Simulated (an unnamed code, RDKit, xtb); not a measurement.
# Si4PH11O: ranking a sample of isomers, part 2 of 2

Which of a sample of isomers of Si4PH11O is the most stable in the gas at 298.15 K, and what are its properties? The sample is small against all isomers, and the most stable one of this formula need not be in it.

xtb, the unnamed code and PySCF; isolated molecules.

### 9 Last filter: a higher level

Single points at CCSD(T)/def2-SVP + MP2/def2-TZVPP - MP2/def2-SVP on the refined geometries decide the order.

c998b, CCSD(T)/def2-SVP:

input.yaml

```yaml
crystal:
  periodic: [false, false, false]
  atoms:
    - symbol: O
      position_ang: [-1.863106, -1.151299, 0.514159]
    - symbol: P
      position_ang: [0.966847, 0.250540, 1.382886]
    - symbol: Si
      position_ang: [-3.105308, -0.697146, -0.494168]
    - symbol: Si
      position_ang: [-0.966037, -0.806326, 1.868122]
    - symbol: Si
      position_ang: [1.346710, -0.810941, -0.583496]
    - symbol: Si
      position_ang: [0.059491, 2.132849, 0.519875]
    - symbol: H
      position_ang: [-2.551465, -0.282485, -1.814040]
    - symbol: H
      position_ang: [-4.019432, -1.858616, -0.684641]
    - symbol: H
      position_ang: [-3.864604, 0.440974, 0.106782]
    - symbol: H
      position_ang: [-1.748725, 0.066361, 2.796553]
    - symbol: H
      position_ang: [-0.624503, -2.094446, 2.531387]
    - symbol: H
      position_ang: [2.705593, -0.420355, -1.061258]
    - symbol: H
      position_ang: [1.313452, -2.282752, -0.335417]
    - symbol: H
      position_ang: [0.350789, -0.459371, -1.641286]
    - symbol: H
      position_ang: [-0.301390, 3.047911, 1.642376]
    - symbol: H
      position_ang: [1.078457, 2.789689, -0.352026]
    - symbol: H
      position_ang: [-1.166660, 1.871887, -0.299789]
basis:
  gaussian: {orbitals: def2-SVP}
correlation: {method: ccsd_t, frozen_orbitals: {P: 5, O: 1, Si: 5, H: 0}}
```

Command:

```
$ dft run input.yaml --threads 4 --pin off --max-ram 7830MiB --events-out events.jsonl --progress --plain --runs-dir runs
```

What it wrote (excerpt; [...] marks lines left out):

```text
Warning: RAYON_NUM_THREADS=4 ignored (pool sized by the plan → 4); use --threads N
Functional definition: HF
  name "HF"
[...]
1514 factors; integrals over basis functions are off by at most 1.2e-3 eV
[...]
mean field -42920.62088550 eV, -1577.3037249004 hartree, gradient 2.9e-6 eV, S^2 0.000000; 0 other end points of the search recorded, 0 dependent functions left out
26 core orbitals not correlated: weight in the atoms' cores, before any rotation towards them, 1.000 or more for the frozen orbitals, at most 0.000 for the correlated occupied ones
reference -42920.62088550 eV, -1577.3037249004 hartree; 19, 19 occupied and 114, 114 virtual orbitals, 1514 factors
second order -19.23668681 eV of doubles, -0.00000000 eV of singles
cycle   1  -20.96950108 eV  change    -1.7e0 eV  update   1.2e-1
[...]
cycle   9  -21.86117938 eV  change   -2.3e-5 eV  update   1.9e-5
perturbative correction -0.60928137 eV, -0.0223906774 hartree
Total energy: -42943.09134625 eV, -1578.1294991019 hartree
```

Wall time 26 s (4 threads of Arm Neoverse V1, shared host); peak memory 1.2 GiB.

### 10 c998b at MP2/def2-TZVPP

input.yaml

```yaml
crystal:
  periodic: [false, false, false]
  atoms:
    - {symbol: O, position_ang: [-1.863106, -1.151299, 0.514159]}
    - {symbol: P, position_ang: [0.966847, 0.250540, 1.382886]}
    - {symbol: Si, position_ang: [-3.105308, -0.697146, -0.494168]}
    - {symbol: Si, position_ang: [-0.966037, -0.806326, 1.868122]}
    - {symbol: Si, position_ang: [1.346710, -0.810941, -0.583496]}
    - {symbol: Si, position_ang: [0.059491, 2.132849, 0.519875]}
    - {symbol: H, position_ang: [-2.551465, -0.282485, -1.814040]}
    - {symbol: H, position_ang: [-4.019432, -1.858616, -0.684641]}
    - {symbol: H, position_ang: [-3.864604, 0.440974, 0.106782]}
    - {symbol: H, position_ang: [-1.748725, 0.066361, 2.796553]}
    - {symbol: H, position_ang: [-0.624503, -2.094446, 2.531387]}
    - {symbol: H, position_ang: [2.705593, -0.420355, -1.061258]}
    - {symbol: H, position_ang: [1.313452, -2.282752, -0.335417]}
    - {symbol: H, position_ang: [0.350789, -0.459371, -1.641286]}
    - {symbol: H, position_ang: [-0.301390, 3.047911, 1.642376]}
    - {symbol: H, position_ang: [1.078457, 2.789689, -0.352026]}
    - {symbol: H, position_ang: [-1.166660, 1.871887, -0.299789]}
basis:
  gaussian: {orbitals: def2-TZVPP}
correlation: {method: mp2, frozen_orbitals: {P: 5, O: 1, Si: 5, H: 0}}
```

Command:

```
$ dft run input.yaml --threads 4 --pin off --max-ram 7830MiB --events-out events.jsonl --progress --plain --runs-dir runs
```

What it wrote:

```text
Warning: RAYON_NUM_THREADS=4 ignored (pool sized by the plan → 4); use --threads N
[... 2 set-up lines as earlier in the session ...]
  exchange = exact_x
  correlation = 0
2249 factors; integrals over basis functions are off by at most 9.1e-4 eV
mean field evaluation 1: about -42932.6642 eV, gradient 4.0e1 eV
mean field evaluation 2: about -42933.2221 eV, gradient 4.0e1 eV
mean field evaluation 4: about -42937.7377 eV, gradient 5.1e0 eV
mean field evaluation 8: about -42937.8616 eV, gradient 3.2e-1 eV
mean field evaluation 16: about -42937.8623 eV, gradient 2.0e-6 eV
mean field -42937.86228628 eV, -1577.9373346924 hartree, gradient 2.0e-6 eV, S^2 0.000000; 0 other end points of the search recorded, 0 dependent functions left out
26 core orbitals not correlated: weight in the atoms' cores, before any rotation towards them, 1.000 or more for the frozen orbitals, at most 0.000 for the correlated occupied ones
reference -42937.86228628 eV, -1577.9373346924 hartree; 19, 19 occupied and 350, 350 virtual orbitals, 2249 factors
second order -24.46850423 eV of doubles, -0.00000000 eV of singles
Total energy: -42962.33079051 eV, -1578.8365356375 hartree
```

Wall time 14 s (4 threads of Arm Neoverse V1, shared host); peak memory 1.6 GiB.

### 11 c967b at CCSD(T)/def2-SVP

input.yaml

```yaml
crystal:
  periodic: [false, false, false]
  atoms:
    - {symbol: O, position_ang: [-2.061097, -0.498995, 1.473512]}
    - {symbol: P, position_ang: [0.647570, 0.138881, -1.627399]}
    - {symbol: Si, position_ang: [-3.040503, -0.965396, 0.218839]}
    - {symbol: Si, position_ang: [-0.504695, -0.490082, 2.066465]}
    - {symbol: Si, position_ang: [1.036237, -0.944822, 0.337027]}
    - {symbol: Si, position_ang: [-0.046127, 2.128033, -0.787565]}
    - {symbol: H, position_ang: [-4.358147, -1.389828, 0.767102]}
    - {symbol: H, position_ang: [-2.421955, -2.105918, -0.526026]}
    - {symbol: H, position_ang: [-3.240368, 0.173292, -0.725913]}
    - {symbol: H, position_ang: [-0.224564, 0.852781, 2.656056]}
    - {symbol: H, position_ang: [-0.378659, -1.509296, 3.154252]}
    - {symbol: H, position_ang: [2.408317, -0.543228, 0.782419]}
    - {symbol: H, position_ang: [1.062129, -2.406663, 0.015477]}
    - {symbol: H, position_ang: [-0.671599, -0.384986, -1.812764]}
    - {symbol: H, position_ang: [-1.170894, 2.006481, 0.188960]}
    - {symbol: H, position_ang: [1.125209, 2.754730, -0.105298]}
    - {symbol: H, position_ang: [-0.477915, 2.995978, -1.922616]}
basis:
  gaussian:
    orbitals: def2-SVP
correlation:
  method: ccsd_t
  frozen_orbitals: {P: 5, O: 1, Si: 5, H: 0}
```

Command:

```
$ dft run input.yaml --threads 4 --pin off --max-ram 7830MiB --events-out events.jsonl --progress --plain --runs-dir runs
```

What it wrote (excerpt; [...] marks lines left out):

```text
Warning: RAYON_NUM_THREADS=4 ignored (pool sized by the plan → 4); use --threads N
[... 2 set-up lines as earlier in the session ...]
[...]
1517 factors; integrals over basis functions are off by at most 1.2e-3 eV
[...]
mean field -42920.13399622 eV, -1577.2858320494 hartree, gradient 2.9e-6 eV, S^2 0.000000; 0 other end points of the search recorded, 0 dependent functions left out
26 core orbitals not correlated: weight in the atoms' cores, before any rotation towards them, 1.000 or more for the frozen orbitals, at most 0.000 for the correlated occupied ones
reference -42920.13399622 eV, -1577.2858320494 hartree; 19, 19 occupied and 114, 114 virtual orbitals, 1517 factors
second order -19.20152980 eV of doubles, -0.00000000 eV of singles
cycle   1  -21.01036821 eV  change    -1.8e0 eV  update   1.2e-1
[...]
cycle   9  -21.91055753 eV  change   -3.5e-5 eV  update   2.6e-5
perturbative correction -0.60771190 eV, -0.0223330003 hartree
Total energy: -42942.65226564 eV, -1578.1133631872 hartree
```

Wall time 26 s (4 threads of Arm Neoverse V1, shared host); peak memory 1.2 GiB.

### 12 The ranking

Energies in kcal/mol from c998b; G adds the thermal terms to the CCSD(T)/def2-SVP + MP2/def2-TZVPP - MP2/def2-SVP energy. The columns left of the relaxed level are at the tight-binding geometries.

```csv
label,SMILES,spin,GFN2-xTB,HF/STO-3G,r2SCAN-D4/def2-SVP,"r2SCAN-D4/def2-SVP, relaxed",HF/def2-SVP,MP2/def2-SVP,CCSD(T)/def2-SVP + MP2/def2-TZVPP - MP2/def2-SVP,G,share at equilibrium,T1
c998b,[SiH3]O[SiH2]P([SiH3])[SiH3],singlet,0.0,0.0,0.0,0.0,0.0,0.0,0.0,0.0,100.0 %,0.012
c967b,[SiH3]O[SiH2][SiH2][P@H][SiH3],singlet,12.5,5.8,11.1,9.7,11.2,12.0,10.7,10.7,< 0.1 %,0.013
c232b,[SiH3]O[Si]([SiH3])([SiH3])P,singlet,29.1,7.1,16.4,14.5,16.8,18.0,16.5,14.4,< 0.1 %,0.013
```

Lowest found: c998b, `[SiH3]O[SiH2]P([SiH3])[SiH3]`, a singlet. Bond lengths: O1–Si3 1.663 Å, O1–Si4 1.660 Å, P2–Si4 2.256 Å, P2–Si5 2.267 Å, P2–Si6 2.261 Å, Si3–H7 1.490 Å, Si3–H8 1.490 Å, Si3–H9 1.494 Å, Si4–H10 1.495 Å, Si4–H11 1.489 Å, Si5–H12 1.492 Å, Si5–H13 1.493 Å, Si5–H14 1.495 Å, Si6–H15 1.493 Å, Si6–H16 1.493 Å, Si6–H17 1.498 Å. Some angles: Si3–O1–Si4 147.3°, O1–Si4–P2 112.6°, Si4–P2–Si5 96.4°, Si4–P2–Si6 97.4°, Si5–P2–Si6 97.2°, O1–Si3–H7 109.6°, O1–Si3–H8 108.8°, O1–Si3–H9 110.1°, O1–Si4–H10 110.2°, O1–Si4–H11 107.9°.

```xyz
17

O    -1.8631   -1.1513    0.5142
P     0.9668    0.2505    1.3829
Si   -3.1053   -0.6971   -0.4942
Si   -0.9660   -0.8063    1.8681
Si    1.3467   -0.8109   -0.5835
Si    0.0595    2.1328    0.5199
H    -2.5515   -0.2825   -1.8140
H    -4.0194   -1.8586   -0.6846
H    -3.8646    0.4410    0.1068
H    -1.7487    0.0664    2.7966
H    -0.6245   -2.0944    2.5314
H     2.7056   -0.4204   -1.0613
H     1.3135   -2.2828   -0.3354
H     0.3508   -0.4594   -1.6413
H    -0.3014    3.0479    1.6424
H     1.0785    2.7897   -0.3520
H    -1.1667    1.8719   -0.2998
```

### 13 Outcome

This closing draws on all 2 parts.

| quantity | value |
| --- | --- |
| lowest structure found | [SiH3]O[SiH2]P([SiH3])[SiH3], singlet |
| next finalist | [SiH3]O[SiH2][SiH2][P@H][SiH3], singlet, 10.7 kcal/mol higher in G |
| share at equilibrium, among the finalists | 100.0 % |
| funnel | 25 starts, 25 minima at GFN2-xTB, 10 screening runs, 4 relaxed, 3 ranked |

In words: The search ends on `[SiH3]O[SiH2]P([SiH3])[SiH3]`. Among the finalists first place is clear (10.7 kcal/mol); structures outside the list aren't covered. GFN2-xTB, HF/STO-3G, r2SCAN-D4/def2-SVP, r2SCAN-D4/def2-SVP, relaxed, HF/def2-SVP and MP2/def2-SVP already put its bonding pattern lowest among the structures in one piece. 4 minima inside the window were never screened. The search is not exhaustive (a finite list of starts, one conformer a finalist), so a lower isomer can't be ruled out. Only 7 drawn patterns were tried, so whole families of isomers are missing, and the result ranks this sample alone. The lowest isomer need not be the one that is made and kept in a bottle, which depends on barriers.
